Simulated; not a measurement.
# SbC3: the cost of one run

All numbers are computed with an electronic-structure code, driven from Python. Level of theory: DFT PBE, plane waves, PAW.

**1. The structure**

SbC3 Pm-3m: It takes space group Pm-3m (No. 221, cubic). The conventional cell has a = 3.730 Å, b = 3.730 Å, c = 3.730 Å, α = 90.00°, β = 90.00°, γ = 90.00°. Around Sb (site symmetry m-3m) lie 12 C at 2.64 Å. C (site symmetry 4/mmm) is surrounded by 8 C at 2.64 Å and 4 Sb at 2.64 Å.

Si3Sb Pm-3m: It takes space group Pm-3m (No. 221, cubic). Conventional cell: a = 4.340 Å, b = 4.340 Å, c = 4.340 Å, α = 90.00°, β = 90.00°, γ = 90.00°. Sb (site symmetry m-3m) is surrounded by 12 Si at 3.07 Å. Around Si (site symmetry 4/mmm) lie 4 Sb at 3.07 Å and 8 Si at 3.07 Å.

SbPb3 Pm-3m: The structure is cubic, space group Pm-3m (No. 221). Conventional cell: a = 4.940 Å, b = 4.940 Å, c = 4.940 Å, α = 90.00°, β = 90.00°, γ = 90.00°. Around Sb (site symmetry m-3m) lie 12 Pb at 3.49 Å. Pb (site symmetry 4/mmm) is surrounded by 4 Sb at 3.49 Å and 8 Pb at 3.49 Å.

The script holds or builds the structure itself.

**2. Script**

The input, series.py:

```python
'''A chemical series on the Cu3Au structure: relaxed cells and their trends.'''

import warnings

import dft as az
import matplotlib.pyplot as plt
import numpy as np


def cu3au(first, second, a):
    return (
        az.Lattice.cubic(a)
        .space_group(221)
        .atom(first, [0, 0, 0])
        .atom(second, [0, 0.5, 0.5])
    )


def solve(name, crystal, relax=True):
    calc = (
        crystal.calculation()
        .functional('pbe')
        .basis(510)
        .kpoints(spacing=0.16)
        .occupations('cold', width=0.1)
        .stress()
        .band_table()
    )
    if relax:
        calc = calc.relax(force_tolerance=0.03, cell=True)
    return calc.run(threads=1)

def bulk_modulus(name, outcome, step=0.02):
    # B = -V dP/dV from the pressures of two uniformly scaled cells, atoms held at their fractions
    pressure = []
    for factor in (1 - step, 1.0, 1 + step):
        cell = az.Crystal(lattice=az.Lattice.of(outcome.lattice.cell_ang * factor ** (1 / 3)))
        for site in outcome.report['lattice']['sites']:
            cell = cell.atom(site['symbol'], site['position_frac'])
        pressure.append(np.trace(solve(name, cell, relax=False).report['stress_gpa']) / 3)
    slope, bend = (pressure[0] - pressure[2]) / (2 * step), abs(pressure[0] + pressure[2] - 2 * pressure[1])
    # a jump of mesh or basis between the cells shows as a kink: no modulus then
    return float(slope) if bend < 12 * step**2 * abs(slope) + 0.15 and abs(pressure[1]) < 1.5 else float('nan')


def volume_per_atom(outcome):
    return abs(np.linalg.det(outcome.lattice.cell_ang)) / len(outcome.lattice.sites)

# the lattice constants below are starting guesses
warnings.simplefilter('ignore', az.DeckWarning)

phases = {}
phases['SbC3'] = cu3au('Sb', 'C', 3.73)
phases['Si3Sb'] = cu3au('Sb', 'Si', 4.34)
phases['SbPb3'] = cu3au('Sb', 'Pb', 4.94)

done = {name: solve(name, crystal) for name, crystal in phases.items()}

rows = [(name, float(np.linalg.norm(o.lattice.cell_ang[0])), volume_per_atom(o), bulk_modulus(name, o)) for name, o in done.items()]
print('  compound       a (A)  V (A^3/atom)     B (GPa)')
for row in rows:
    print(f'{str(row[0]):>10}  {row[1]:10.3f}  {row[2]:12.3f}  {row[3]:10.0f}')
plt.figure(figsize=(4.5, 3))
plt.bar([row[0] for row in rows], [row[2] for row in rows])
plt.ylabel('V (A^3/atom)')
plt.tight_layout()
plt.savefig('series.png', dpi=100)
```

**3. The input behind the calls**

The engine receives this input (first run):

```yaml
crystal:
  lattice:
    bravais: cubic
    a: 3.73
  space_group: 221
  atoms:
    - { symbol: Sb, position: [0.0, 0.0, 0.0] }
    - { symbol: C, position: [0.0, 0.5, 0.5] }
basis:
  ecutwfc: 510.0
kpoints:
  mp_grid:
    kspacing: 0.16
hamiltonian:
  xc: pbe
scf:
  occupations:
    method: cold
    width: 0.1
relax:
  f_tol: 0.03
  cell: {}
output:
  stress: true
  eigenvalues: true
```

**4. The run**

On the command line:

```bash
$ python series.py
```

**Question.** How long does this script take on 1 thread of Arm Neoverse V1, shared host, and how much memory does it need?

About 2.8 min, with a peak of 0.6 GiB.
